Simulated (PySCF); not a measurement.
# C2H5GeS (SMILES C[C](=S)[GeH2]): UMP2/aug-pc-1

Aim: the vertical ionisation energy of C2H5GeS at UMP2/aug-pc-1, from 2 runs. Input form: a Python script.

The results are computed with PySCF 2.14.0.

## Step 1: The structure to begin with

C2H5GeS: 9 atoms, total charge 0, spin state doublet. As SMILES, `C[C](=S)[GeH2]`. Geometry: a GFN2-xTB relaxation, a rough one for these elements and not checked as a minimum.

Bond lengths: C1–C2 1.475 Å, C2–S3 1.616 Å, C2–Ge4 1.999 Å, C1–H5 1.090 Å, C1–H6 1.091 Å, C1–H7 1.093 Å, Ge4–H8 1.563 Å, Ge4–H9 1.556 Å. Some angles: C1–C2–S3 125.4°, C1–C2–Ge4 121.3°, S3–C2–Ge4 113.1°, C2–C1–H5 111.9°, C2–C1–H6 110.2°, C2–C1–H7 108.6°, C2–Ge4–H8 97.8°, C2–Ge4–H9 99.0°, H5–C1–H6 110.2°, H5–C1–H7 108.3°.

## Step 2: A single-point energy at UMP2/aug-pc-1

File run.py:

```python
# C[C](=S)[GeH2]
from pyscf import gto, mp

mol = gto.Mole()
mol.atom = '''
C    0.020380   0.755140  -1.115310
C    0.464110   0.077920   0.118010
S    2.001690  -0.180590   0.544310
Ge  -0.844580  -0.496640   1.515280
H    0.767580   0.689190  -1.905880
H   -0.927200   0.334810  -1.456180
H   -0.149330   1.811850  -0.891250
H   -1.456560  -1.710440   0.744570
H    0.123910  -1.281240   2.446460
'''
mol.spin = 1
mol.verbose = 4
mol.basis = 'aug-pc-1'
mol.max_memory = 1860
mol.build()

mf = mol.UHF()
mf.conv_tol = 1e-10
mf.kernel()
if not mf.converged:
    mf = mf.newton().run(mf.mo_coeff, mf.mo_occ)

pt = mp.MP2(mf, frozen=16).run()
etot = pt.e_tot
print('E(%s) = %.9f' % ('MP2', etot))
```

Started as:

```sh
$ OMP_NUM_THREADS=1 python run.py
```

What it wrote:

```text
PySCF version 2.14.0

[... 149 lines left out ...]
converged SCF energy = -2551.33287375622  <S^2> = 0.94823435  2S+1 = 2.1892778
[... 1 line left out ...]
******** <class 'pyscf.mp.ump2.UMP2'> ********
nocc = (np.int64(17), np.int64(16)), nmo = (138, 138)
frozen orbitals 16
E(UMP2) = -2551.84745964852  E_corr = -0.514585892298107
E(SCS-UMP2) = -2551.84093991811  E_corr = -0.508066161890099
E_corr(same-spin) = -0.126273356385726
E_corr(oppo-spin) = -0.38831253591238
E(MP2) = -2551.847459649
```

It took 62 s on 1 thread of Arm Neoverse V1, shared host; peak memory 1.2 GiB.

## Step 3: The singlet cation, same level

File input.py:

```python
from pyscf import gto, mp

system = gto.M(
    atom='''
C        0.020380       0.755140      -1.115310
C        0.464110       0.077920       0.118010
S        2.001690      -0.180590       0.544310
Ge      -0.844580      -0.496640       1.515280
H        0.767580       0.689190      -1.905880
H       -0.927200       0.334810      -1.456180
H       -0.149330       1.811850      -0.891250
H       -1.456560      -1.710440       0.744570
H        0.123910      -1.281240       2.446460
''',
    charge=1,
    basis='aug-pc-1',
    max_memory=1860,
    verbose=4,
)

myscf = system.RHF()
myscf.conv_tol = 1e-10
myscf.kernel()
if not myscf.converged:
    myscf = myscf.newton().run(myscf.mo_coeff, myscf.mo_occ)

pt = mp.MP2(myscf, frozen=16).run()
e_final = pt.e_tot
print('Final energy', e_final)
```

Started as:

```sh
$ OMP_NUM_THREADS=1 python input.py
```

What it wrote:

```text
PySCF version 2.14.0

[INPUT] num. atoms = 9
[INPUT] num. electrons = 64
[INPUT] charge = 1
[INPUT] spin (= nelec alpha-beta = 2S) = 0
[INPUT] symmetry False subgroup None
[INPUT] Mole.unit = angstrom
[INPUT] Symbol           X                Y                Z      unit          X                Y                Z       unit  Magmom
[INPUT]  1 C      0.020380000000   0.755140000000  -1.115310000000 AA    0.038512618419   1.427007785704  -2.107630443989 Bohr   0.0
[INPUT]  2 C      0.464110000000   0.077920000000   0.118010000000 AA    0.877040791672   0.147247459626   0.223006579960 Bohr   0.0
[INPUT]  3 S      2.001690000000  -0.180590000000   0.544310000000 AA    3.782645886281  -0.341265640835   1.028596826862 Bohr   0.0
[INPUT]  4 Ge    -0.844580000000  -0.496640000000   1.515280000000 AA   -1.596024890285  -0.938513582504   2.863464202031 Bohr   0.0
[INPUT]  5 H      0.767580000000   0.689190000000  -1.905880000000 AA    1.450515978694   1.302380347789  -3.601591226286 Bohr   0.0
[INPUT]  6 H     -0.927200000000   0.334810000000  -1.456180000000 AA   -1.752154062697   0.632699203766  -2.751781388069 Bohr   0.0
[INPUT]  7 H     -0.149330000000   1.811850000000  -0.891250000000 AA   -0.282192802181   3.423900278793  -1.684218408519 Bohr   0.0
[INPUT]  8 H     -1.456560000000  -1.710440000000   0.744570000000 AA   -2.752499483996  -3.232263152501   1.407033380567 Bohr   0.0
[INPUT]  9 H      0.123910000000  -1.281240000000   2.446460000000 AA    0.234155964095  -2.421192699838   4.623139374703 Bohr   0.0

nuclear repulsion = 305.368217398929
number of shells = 22
number of NR pGTOs = 256
number of NR cGTOs = 154
basis = aug-pc-1
ecp = {}

******** <class 'pyscf.scf.hf.RHF'> ********
method = RHF
initial guess = minao
damping factor = 0
level_shift factor = 0
DIIS = <class 'pyscf.scf.diis.CDIIS'>
diis_start_cycle = 1
diis_space = 8
diis_damp = 0
SCF conv_tol = 1e-10
SCF conv_tol_grad = None
SCF max_cycles = 50
direct_scf = True
direct_scf_tol = 1e-13
Set gradient conv threshold to 1e-05
Initial guess from minao.
init E= -2551.07607641485
  HOMO = -0.242915981640908  LUMO = -0.148787044596224  gap/eV = 2.56138
cycle= 1 E= -2550.87870914195  delta_E= 0.197  |g|= 0.61  |ddm|= 3.79
  HOMO = -0.554351601120849  LUMO = -0.342432336714323  gap/eV = 5.76662
cycle= 2 E= -2550.92710657309  delta_E= -0.0484  |g|= 0.579  |ddm|= 2.09
  HOMO = -0.54546767726097  LUMO = -0.292231301770852  gap/eV = 6.89091
cycle= 3 E= -2551.01962945627  delta_E= -0.0925  |g|= 0.0726  |ddm|= 1.05
  HOMO = -0.524863171990166  LUMO = -0.270775740344135  gap/eV = 6.91407
cycle= 4 E= -2551.02228996473  delta_E= -0.00266  |g|= 0.0257  |ddm|= 0.227
  HOMO = -0.531189826156386  LUMO = -0.271097663330185  gap/eV = 7.07747
cycle= 5 E= -2551.02286378402  delta_E= -0.000574  |g|= 0.0127  |ddm|= 0.101
  HOMO = -0.531357355955138  LUMO = -0.272054234163151  gap/eV = 7.05600
cycle= 6 E= -2551.02305429946  delta_E= -0.000191  |g|= 0.00714  |ddm|= 0.0436
  HOMO = -0.532521714395847  LUMO = -0.271873996517251  gap/eV = 7.09259
cycle= 7 E= -2551.02320626546  delta_E= -0.000152  |g|= 0.00409  |ddm|= 0.0539
  HOMO = -0.533303314028384  LUMO = -0.271602570474565  gap/eV = 7.12124
cycle= 8 E= -2551.02326153423  delta_E= -5.53e-05  |g|= 0.00125  |ddm|= 0.0445
  HOMO = -0.533455112052473  LUMO = -0.271645451007337  gap/eV = 7.12420
cycle= 9 E= -2551.02326587645  delta_E= -4.34e-06  |g|= 0.000609  |ddm|= 0.0114
  HOMO = -0.533517798079534  LUMO = -0.271668767868618  gap/eV = 7.12528
cycle= 10 E= -2551.02326680842  delta_E= -9.32e-07  |g|= 0.000369  |ddm|= 0.00423
  HOMO = -0.533564880240217  LUMO = -0.271688960302619  gap/eV = 7.12601
cycle= 11 E= -2551.02326729521  delta_E= -4.87e-07  |g|= 0.000195  |ddm|= 0.00382
  HOMO = -0.533577204330475  LUMO = -0.271711636825121  gap/eV = 7.12573
cycle= 12 E= -2551.02326742005  delta_E= -1.25e-07  |g|= 8.01e-05  |ddm|= 0.00225
  HOMO = -0.53357687413682  LUMO = -0.271714835940736  gap/eV = 7.12563
cycle= 13 E= -2551.0232674373  delta_E= -1.73e-08  |g|= 3.93e-05  |ddm|= 0.000889
  HOMO = -0.533576747827221  LUMO = -0.271719839520257  gap/eV = 7.12549
cycle= 14 E= -2551.02326743988  delta_E= -2.57e-09  |g|= 1.14e-05  |ddm|= 0.000366
  HOMO = -0.533576760067455  LUMO = -0.271719481867488  gap/eV = 7.12550
cycle= 15 E= -2551.02326744009  delta_E= -2.07e-10  |g|= 5.8e-06  |ddm|= 6.87e-05
  HOMO = -0.533576372503251  LUMO = -0.271720368939394  gap/eV = 7.12546
cycle= 16 E= -2551.02326744014  delta_E= -5e-11  |g|= 1.95e-06  |ddm|= 6.02e-05
  HOMO = -0.533576618862767  LUMO = -0.271720401676711  gap/eV = 7.12547
Extra cycle  E= -2551.02326744014  delta_E= -9.09e-13  |g|= 1.23e-06  |ddm|= 7.65e-06
converged SCF energy = -2551.02326744014

******** <class 'pyscf.mp.mp2.RMP2'> ********
nocc = 16, nmo = 138
frozen orbitals 16
E(RMP2) = -2551.56590808472  E_corr = -0.542640644579347
E(SCS-RMP2) = -2551.56030107357  E_corr = -0.537033633432917
E_corr(same-spin) = -0.131694392379576
E_corr(oppo-spin) = -0.410946252199771
Final energy -2551.5659080847167
```

It took 15 s on 1 thread of Arm Neoverse V1, shared host; peak memory 0.85 GiB.

## Step 4: What came out

Level: UMP2/aug-pc-1, 16 core orbitals frozen.

| quantity | value |
| --- | --- |
| doublet C2H5GeS: total energy | -2551.84746 Eh |
| doublet C2H5GeS: dipole moment (Hartree–Fock density) | 2.49 D |
| doublet C2H5GeS: HOMO energy (Hartree–Fock orbitals) (highest over α and β) | -8.78 eV |
| doublet C2H5GeS: LUMO energy (Hartree–Fock orbitals) (lowest over α and β) | -0.19 eV |
| doublet C2H5GeS: correlation energy (16 core orbitals frozen) | -514.6 mEh |
| doublet C2H5GeS: ⟨S²⟩ of the reference determinant | 0.948 |
| singlet cation: total energy | -2551.56591 Eh |
| singlet cation: HOMO energy (Hartree–Fock orbitals) | -14.52 eV |
| singlet cation: LUMO energy (Hartree–Fock orbitals) | -7.39 eV |
| singlet cation: HOMO–LUMO gap (Hartree–Fock orbitals) | 7.13 eV |
| singlet cation: correlation energy (16 core orbitals frozen) | -542.6 mEh |
| vertical ionisation energy (to the singlet cation) | 7.661 eV |

What this shows: Removing an electron at fixed nuclei costs 7.66 eV (739 kJ/mol). Only the singlet of the ionised species was computed; a triplet could lie lower. ⟨S²⟩ (doublet C2H5GeS) is 0.95 where a pure doublet has 0.75: the reference is spin-contaminated. Mulliken charges (singlet cation) of the mean-field density run from -0.55 on C1 to +0.43 on H5; in a basis this large or diffuse they mean little.
